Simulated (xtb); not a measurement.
# C4H13BN+ (SMILES C[NH2+]CB(C)C) at GFN1-xTB

We compute an optimisation with harmonic vibrations of C4H13BN+. 

The calculation is run with xtb 6.7.1.

2 further runs of the same task are left out: 2 set aside as unsound or not needed.

### Step 1. Starting point

C4H13BN+: 19 atoms, total charge +1, spin state singlet. SMILES: `C[NH2+]CB(C)C`. The coordinates come from a GFN2-xTB relaxation. This is one conformer, not always the lowest. The run starts from this shape.

Some bond lengths: C1–N2 1.474 Å, N2–C3 1.492 Å, C3–B4 1.601 Å, B4–C5 1.568 Å, B4–C6 1.559 Å, C1–H7 1.088 Å, C1–H8 1.088 Å, C1–H9 1.087 Å, N2–H10 1.026 Å, N2–H11 1.028 Å, C3–H12 1.092 Å, C3–H13 1.090 Å, C5–H14 1.090 Å, C5–H15 1.087 Å, C5–H16 1.090 Å, C6–H17 1.087 Å. Some angles: C1–N2–C3 112.6°, N2–C3–B4 115.6°, C3–B4–C5 121.4°, C3–B4–C6 117.3°, C5–B4–C6 121.2°, C1–N2–H10 109.1°, C1–N2–H11 108.9°, C3–N2–H10 110.5°, C3–N2–H11 107.3°, N2–C1–H7 109.9°.

### Step 2. An optimisation with harmonic vibrations at GFN1-xTB

geom.xyz

```xyz
19

C      1.22006    -1.81094    -0.64797
N      1.42944    -0.36479    -0.84262
C      0.14917     0.38396    -1.00913
B     -0.68516     0.63634     0.33326
C     -0.06202     0.36525     1.74626
C     -2.12376     1.21726     0.18211
H      0.74474    -2.23781    -1.52881
H      2.16872    -2.31685    -0.48043
H      0.57237    -1.97081     0.21068
H      2.03852    -0.21987    -1.65516
H      1.90160     0.01784    -0.01297
H      0.37851     1.36530    -1.43062
H     -0.44390    -0.13447    -1.76273
H      1.02260     0.27783     1.80515
H     -0.35911     1.13435     2.45527
H     -0.47520    -0.55597     2.15821
H     -2.80823     0.86642     0.95064
H     -2.58316     1.04720    -0.78735
H     -2.08518     2.29977     0.31620
```

Run with:

```console
$ xtb geom.xyz --ohess vtight --chrg 1 -u 0 --gfn 1 | tee out.txt
```

The log of the run:

```text
* xtb version 6.7.1
   ID    Z sym.   atoms
    1    6 C      1, 3, 5, 6
    2    7 N      2
    3    5 B      4
    4    1 H      7-19

           -------------------------------------------------
          |                Calculation Setup                |
           -------------------------------------------------

          program call               : xtb geom.xyz --ohess vtight --chrg 1 -u 0 --gfn 1
          coordinate file            : geom.xyz
          omp threads                :                     1

           -------------------------------------------------
          |                 G F N 1 - x T B                 |
           -------------------------------------------------

      * Hamiltonian:
        H0-scaling (s, p, d)           1.850000    2.250000    2.000000
        zeta-weighting                 0.000000
      * Dispersion:
        s8                             2.400000
        a1                             0.630000
        a2                             5.000000
        s9                             0.000000
      * Repulsion:
        kExp                           1.500000
        rExp                           1.000000
      * Coulomb:
        alpha                          2.000000
        third order                    atomic
        anisotropic                    false
      * Halogen bond correction:
        rad-scale                      1.300000
        damping                        0.440000

          ...................................................
          :                      SETUP                      :
          :.................................................:
          :  # basis functions                  50          :
          :  # atomic orbitals                  50          :
          :  # shells                           38          :
          :  # electrons                        36          :
          :  # halogen bonds                     0          :
          :  max. iterations                   250          :
          :  Hamiltonian                  GFN1-xTB          :
          :  restarted?                      false          :
          :  GBSA solvation                  false          :
          :  PC potential                    false          :
          :  electronic temp.          300.0000000     K    :
          :  accuracy                    1.0000000          :
          :  -> integral cutoff          0.2500000E+02      :
          :  -> integral neglect         0.1000000E-07      :
          :  -> SCF convergence          0.1000000E-05 Eh   :
          :  -> wf. convergence          0.2000000E-04 e    :
          :  Broyden damping             0.4000000          :
          :  net charge                          1          :
          :  unpaired electrons                  0          :
          ...................................................

 iter      E             dE          RMSdq      gap      omega  full diag
   1    -19.8611995 -0.198612E+02  0.754E+00    5.60       0.0  T
   2    -19.9335118 -0.723122E-01  0.450E+00    5.54       1.0  T
   3    -19.9347987 -0.128696E-02  0.762E-01    5.05       1.0  T
[... 5 lines of this table left out ...]
   9    -19.9376672 -0.118426E-09  0.323E-05    5.27     710.6  T

   *** convergence criteria satisfied after 9 iterations ***

         #    Occupation            Energy/Eh            Energy/eV
      -------------------------------------------------------------
         1        2.0000           -1.0386259             -28.2624
       ...           ...                  ...                  ...
        12        2.0000           -0.7038696             -19.1533
        13        2.0000           -0.6775584             -18.4373
        14        2.0000           -0.6672625             -18.1571
[... 8 lines of this table left out ...]
        23                         -0.2927578              -7.9663
       ...                                ...                  ...
        50                          0.3691387              10.0448
      -------------------------------------------------------------
                  HL-Gap            0.1938325 Eh            5.2745 eV
             Fermi-level           -0.5176129 Eh          -14.0850 eV

 SCC (total)                   0 d,  0 h,  0 min,  0.012 sec
 SCC setup                      ...        0 min,  0.000 sec (  0.717%)
 Dispersion                     ...        0 min,  0.000 sec (  0.414%)
 classical contributions        ...        0 min,  0.000 sec (  0.174%)
 integral evaluation            ...        0 min,  0.003 sec ( 24.243%)
 iterations                     ...        0 min,  0.003 sec ( 21.183%)
 molecular gradient             ...        0 min,  0.006 sec ( 52.287%)
 printout                       ...        0 min,  0.000 sec (  0.937%)

[... 3 lines left out ...]
         :: total energy             -19.666968433693 Eh    ::
[... 38 lines left out ...]
          :   energy convergence         0.1000000E-06 Eh   :
          :   grad. convergence          0.2000000E-03 Eh/α :
[... 26 lines left out ...]
 * total energy  :   -19.6669684 Eh     change       -0.3549161E-11 Eh
[... 17 lines left out ...]
 * total energy  :   -19.6677228 Eh     change       -0.7543458E-03 Eh
[... 17 lines left out ...]
 * total energy  :   -19.6678239 Eh     change       -0.1011318E-03 Eh
[... 16 lines left out ...]
 * total energy  :   -19.6678379 Eh     change       -0.1399086E-04 Eh
[... 16 lines left out ...]
 * total energy  :   -19.6678415 Eh     change       -0.3646889E-05 Eh
[... 15 lines left out ...]
 * total energy  :   -19.6678428 Eh     change       -0.1297835E-05 Eh
[... 15 lines left out ...]
 * total energy  :   -19.6678438 Eh     change       -0.9308549E-06 Eh
[... 14 lines left out ...]
 * total energy  :   -19.6678445 Eh     change       -0.7118039E-06 Eh
[... 15 lines left out ...]
 * total energy  :   -19.6678459 Eh     change       -0.1432984E-05 Eh
[... 15 lines left out ...]
 * total energy  :   -19.6678472 Eh     change       -0.1266628E-05 Eh
[... 15 lines left out ...]
 * total energy  :   -19.6678474 Eh     change       -0.1923347E-06 Eh
[... 15 lines left out ...]
 * total energy  :   -19.6678479 Eh     change       -0.5210236E-06 Eh
[... 15 lines left out ...]
 * total energy  :   -19.6678478 Eh     change        0.8100359E-07 Eh
[... 15 lines left out ...]
 * total energy  :   -19.6678482 Eh     change       -0.3575135E-06 Eh
[... 15 lines left out ...]
 * total energy  :   -19.6678482 Eh     change       -0.6254176E-08 Eh
[... 14 lines left out ...]
 * total energy  :   -19.6678484 Eh     change       -0.2372672E-06 Eh
[... 15 lines left out ...]
 * total energy  :   -19.6678489 Eh     change       -0.4278801E-06 Eh
[... 15 lines left out ...]
 * total energy  :   -19.6678494 Eh     change       -0.5051461E-06 Eh
[... 15 lines left out ...]
 * total energy  :   -19.6678499 Eh     change       -0.5363070E-06 Eh
[... 15 lines left out ...]
 * total energy  :   -19.6678502 Eh     change       -0.3331996E-06 Eh
[... 26 lines left out ...]
 * total energy  :   -19.6678504 Eh     change       -0.1761822E-06 Eh
[... 14 lines left out ...]
 * total energy  :   -19.6678505 Eh     change       -0.6520430E-07 Eh
[... 4 lines left out ...]
   *** GEOMETRY OPTIMIZATION CONVERGED AFTER 22 ITERATIONS ***
[... 2 lines left out ...]
 total energy gain   :        -0.0008820 Eh       -0.5535 kcal/mol
[... 15 lines left out ...]
 final structure:
[... 39 lines left out ...]
          |                Final Singlepoint                |
[... 19 lines left out ...]
          :  -> SCF convergence          0.1000000E-05 Eh   :
          :  -> wf. convergence          0.2000000E-04 e    :
[... 10 lines left out ...]
   *** convergence criteria satisfied after 3 iterations ***
[... 28 lines left out ...]
         :: total energy             -19.667850466458 Eh    ::
[... 85 lines left out ...]
 dipole moment from electron density (au)
[... 36 lines left out ...]
 * 4 distinct bonds (by element types)

   Z      Z             #   av. dist./Å        max./Å        min./Å
   1 H    6 C          11     1.0908779     1.0951872     1.0878774
   5 B    6 C           3     1.5748120     1.6047815     1.5566428
   1 H    7 N           2     1.0204685     1.0211973     1.0197397
   6 C    7 N           2     1.4898503     1.4992825     1.4804181

           -------------------------------------------------
          |               Frequency Printout                |
           -------------------------------------------------
 projected vibrational frequencies (cm⁻¹)
eigval :       -0.00    -0.00    -0.00     0.00     0.00     0.00
eigval :       48.04    53.50    94.34   103.69   164.51   233.28
eigval :      283.64   314.45   331.82   440.01   651.93   679.37
[... 6 lines of this table left out ...]
eigval :     3113.56  3353.47  3421.49
 reduced masses (amu)
   1: 10.14   2: 10.34   3: 10.43   4:  9.85   5:  8.53   6:  9.37   7:  6.47   8:  2.93
   9:  2.81  10:  6.23  11:  3.33  12:  6.94  13:  7.89  14:  5.75  15:  7.71  16:  8.78
  17:  6.66  18:  6.26  19:  3.16  20:  3.78  21:  4.30  22:  6.44  23:  7.44  24:  6.42
  25:  8.04  26:  4.64  27:  2.99  28:  7.96  29:  8.66  30:  4.34  31:  3.54  32:  4.43
  33:  4.83  34:  3.15  35:  3.73  36:  2.92  37:  1.82  38:  1.45  39:  1.48  40:  1.52
  41:  1.56  42:  1.88  43:  1.90  44:  2.06  45:  1.62  46:  1.37  47:  1.47  48:  1.32
  49:  1.88  50:  1.93  51:  1.81  52:  1.96  53:  1.99  54:  2.02  55:  2.02  56:  1.58
  57:  2.08
 IR intensities (km·mol⁻¹)
   1: 10.87   2: 10.48   3: 12.90   4:  6.38   5:  4.73   6:  0.64   7:  0.62   8:  4.01
   9:  1.67  10:  2.11  11:  2.66  12: 10.00  13:  4.44  14:  2.64  15:  0.77  16:  3.42
  17:  2.04  18: 12.45  19:  1.09  20: 50.08  21:  5.27  22:  0.71  23: 15.67  24:170.82
  25: 21.57  26:  0.27  27: 16.39  28:168.35  29:106.90  30: 10.15  31:  4.11  32: 16.77
  33:120.61  34:101.35  35:162.35  36: 29.48  37: 28.66  38: 31.76  39: 19.39  40: 13.22
  41: 13.75  42: 13.22  43:  5.79  44:133.29  45:  3.96  46:  4.65  47:  2.35  48:  2.25
  49: 11.27  50:  1.59  51:  1.18  52:  7.19  53:  5.00  54:  0.03  55:  0.20  56: 22.30
  57: 44.40
 Raman intensities (Ä⁴*amu⁻¹)
   1:  0.00   2:  0.00   3:  0.00   4:  0.00   5:  0.00   6:  0.00   7:  0.00   8:  0.00
   9:  0.00  10:  0.00  11:  0.00  12:  0.00  13:  0.00  14:  0.00  15:  0.00  16:  0.00
  17:  0.00  18:  0.00  19:  0.00  20:  0.00  21:  0.00  22:  0.00  23:  0.00  24:  0.00
  25:  0.00  26:  0.00  27:  0.00  28:  0.00  29:  0.00  30:  0.00  31:  0.00  32:  0.00
  33:  0.00  34:  0.00  35:  0.00  36:  0.00  37:  0.00  38:  0.00  39:  0.00  40:  0.00
  41:  0.00  42:  0.00  43:  0.00  44:  0.00  45:  0.00  46:  0.00  47:  0.00  48:  0.00
  49:  0.00  50:  0.00  51:  0.00  52:  0.00  53:  0.00  54:  0.00  55:  0.00  56:  0.00
  57:  0.00
 output can be read by thermo (or use thermo option).
 writing <g98.out> molden fake output.
 recommended (thermochemical) frequency scaling factor: 1.0
           -------------------------------------------------
          |             Thermodynamic Functions             |
           -------------------------------------------------

c1  symmetry found (for desy threshold:  0.10E+00) used in thermo

          ...................................................
          :                      SETUP                      :
          :.................................................:
          :  # frequencies                          51      :
          :  # imaginary freq.                       0      :
          :  linear?                             false      :
          :  only rotor calc.                    false      :
          :  symmetry                               c1      :
          :  rotational number                       1      :
          :  scaling factor                  1.0000000      :
          :  rotor cutoff                   50.0000000 cm⁻¹ :
          :  imag. cutoff                  -20.0000000 cm⁻¹ :
          :.................................................:

    mode    ω/cm⁻¹     T·S(HO)/kcal·mol⁻¹    T·S(FR)/kcal·mol⁻¹   T·S(vib)
   ------------------------------------------------------------------------
       1     48.04    -1.45993 ( 46.00%)    -1.06794 ( 54.00%)    -1.24826
       2     53.50    -1.39643 ( 56.72%)    -1.03608 ( 43.28%)    -1.24048
       3     94.34    -1.06380 ( 92.69%)    -0.86823 (  7.31%)    -1.04950
       4    103.69    -1.00884 ( 94.87%)    -0.84024 (  5.13%)    -1.00019
       5    164.51    -0.74455 ( 99.15%)    -0.70359 (  0.85%)    -0.74421
       6    233.28    -0.55263 ( 99.79%)    -0.60017 (  0.21%)    -0.55273
       7    283.64    -0.45069 ( 99.90%)    -0.54229 (  0.10%)    -0.45078
   ------------------------------------------------------------------------

   temp. (K)  partition function   enthalpy   heat capacity  entropy
                                   cal/mol     cal/K/mol   cal/K/mol   J/K/mol
 298.15  VIB  0.123E+04             4185.711     25.180     26.865
         ROT  0.207E+06              888.752      2.981     27.302
         INT  0.254E+09             5074.463     28.161     54.167
         TR   0.771E+27             1481.254      4.968     39.249
         TOT                        6555.7171    33.1288    93.4163   390.8540

       T/K    H(0)-H(T)+PV         H(T)/Eh          T*S/Eh         G(T)/Eh
   ------------------------------------------------------------------------
    298.15    0.104472E-01    0.181517E+00    0.443851E-01    0.137132E+00
   ------------------------------------------------------------------------

         :::::::::::::::::::::::::::::::::::::::::::::::::::::
         ::                  THERMODYNAMIC                  ::
         :::::::::::::::::::::::::::::::::::::::::::::::::::::
         :: total free energy         -19.530718318848 Eh   ::
         ::.................................................::
         :: total energy              -19.667850466458 Eh   ::
         :: zero point energy           0.171070065368 Eh   ::
         :: G(RRHO) w/o ZPVE           -0.033937917759 Eh   ::
         :: G(RRHO) contrib.            0.137132147610 Eh   ::
         :::::::::::::::::::::::::::::::::::::::::::::::::::::

optimized geometry written to: xtbopt.xyz

           -------------------------------------------------
          | TOTAL ENERGY              -19.667850466458 Eh   |
          | TOTAL ENTHALPY            -19.486333200905 Eh   |
          | TOTAL FREE ENERGY         -19.530718318848 Eh   |
          | GRADIENT NORM               0.000068528882 Eh/α |
          | HOMO-LUMO GAP               5.245089356463 eV   |
           -------------------------------------------------

------------------------------------------------------------------------
------------------------------------------------------------------------
 total:
 * wall-time:     0 d,  0 h,  0 min,  1.546 sec
 *  cpu-time:     0 d,  0 h,  0 min,  1.546 sec
 * ratio c/w:     1.000 speedup
 SCF:
 * wall-time:     0 d,  0 h,  0 min,  0.012 sec
 *  cpu-time:     0 d,  0 h,  0 min,  0.012 sec
 * ratio c/w:     1.000 speedup
 ANC optimizer:
 * wall-time:     0 d,  0 h,  0 min,  0.258 sec
 *  cpu-time:     0 d,  0 h,  0 min,  0.258 sec
 * ratio c/w:     1.000 speedup
 analytical hessian:
 * wall-time:     0 d,  0 h,  0 min,  1.269 sec
 *  cpu-time:     0 d,  0 h,  0 min,  1.269 sec
 * ratio c/w:     1.000 speedup
```

Standard error:

```text
normal termination of xtb
```

It also wrote xtbopt.xyz:

```text
19
 energy: -19.667850466458 gnorm: 0.000068527853 xtb: 6.7.1
C            1.21553893726993       -1.83052735863733       -0.64178072205445
N            1.41911137305566       -0.37629446833004       -0.82993536571350
C            0.14226051272967        0.39150207707121       -0.99723123047482
B           -0.69831708843248        0.64613339958739        0.34586791214512
C           -0.06735418051034        0.38118516588507        1.75110566263058
C           -2.13460164575946        1.22223961872179        0.17756877089045
H            0.72721284041563       -2.23478695028906       -1.52650099623780
H            2.18835333708342       -2.29974635364306       -0.50208696621869
H            0.59189727415017       -1.99103551332962        0.23502327390565
H            2.00206216975249       -0.23291737741491       -1.65424127521937
H            1.91818956580023       -0.00363367732594       -0.02068344280283
H            0.42435415071681        1.36420906689465       -1.41400347211076
H           -0.44219750549133       -0.12233260985120       -1.76355864351929
H            1.02092570523014        0.30194305141177        1.75428917614061
H           -0.35391474477498        1.15258550976787        2.46649901600534
H           -0.46325092647381       -0.55546160720230        2.15173490852190
H           -2.83035906320884        0.78968278774240        0.89683556310393
H           -2.54622240067016        1.10342900488567       -0.82331098702441
H           -2.11367831086534        2.29383623398582        0.39439881797996
```

It took 1.6 s on 1 thread of Intel Xeon 6975P-C (Granite Rapids), shared host.

### Step 3. Summary of results

Level: GFN1-xTB.

| quantity | value |
| --- | --- |
| total energy at the end | -19.66785 Eh |
| HOMO energy | -16.70 eV |
| LUMO energy | -11.45 eV |
| HOMO–LUMO gap | 5.25 eV |
| dispersion energy | -18.32 kJ/mol |
| lowest harmonic wavenumber | 48 cm⁻¹ |
| highest harmonic wavenumber | 3421 cm⁻¹ |
| zero-point energy | 449.1 kJ/mol |

**Reading.** At the final geometry: Some bond lengths: C1–N2 1.480 Å, N2–C3 1.499 Å, C3–B4 1.605 Å, B4–C5 1.563 Å, B4–C6 1.557 Å, C1–H7 1.088 Å, C1–H8 1.089 Å, C1–H9 1.088 Å, N2–H10 1.020 Å, N2–H11 1.021 Å, C3–H12 1.095 Å, C3–H13 1.092 Å, C5–H14 1.091 Å, C5–H15 1.090 Å, C5–H16 1.093 Å, C6–H17 1.090 Å. Some angles: C1–N2–C3 113.6°, N2–C3–B4 115.7°, C3–B4–C5 120.9°, C3–B4–C6 116.8°, C5–B4–C6 122.2°, C1–N2–H10 108.6°, C1–N2–H11 109.0°, C3–N2–H10 108.9°, C3–N2–H11 108.5°, N2–C1–H7 108.9°. All 51 modes are real, so the shape is a minimum at this level. Mulliken charges run from -0.20 on C5 to +0.27 on H10.
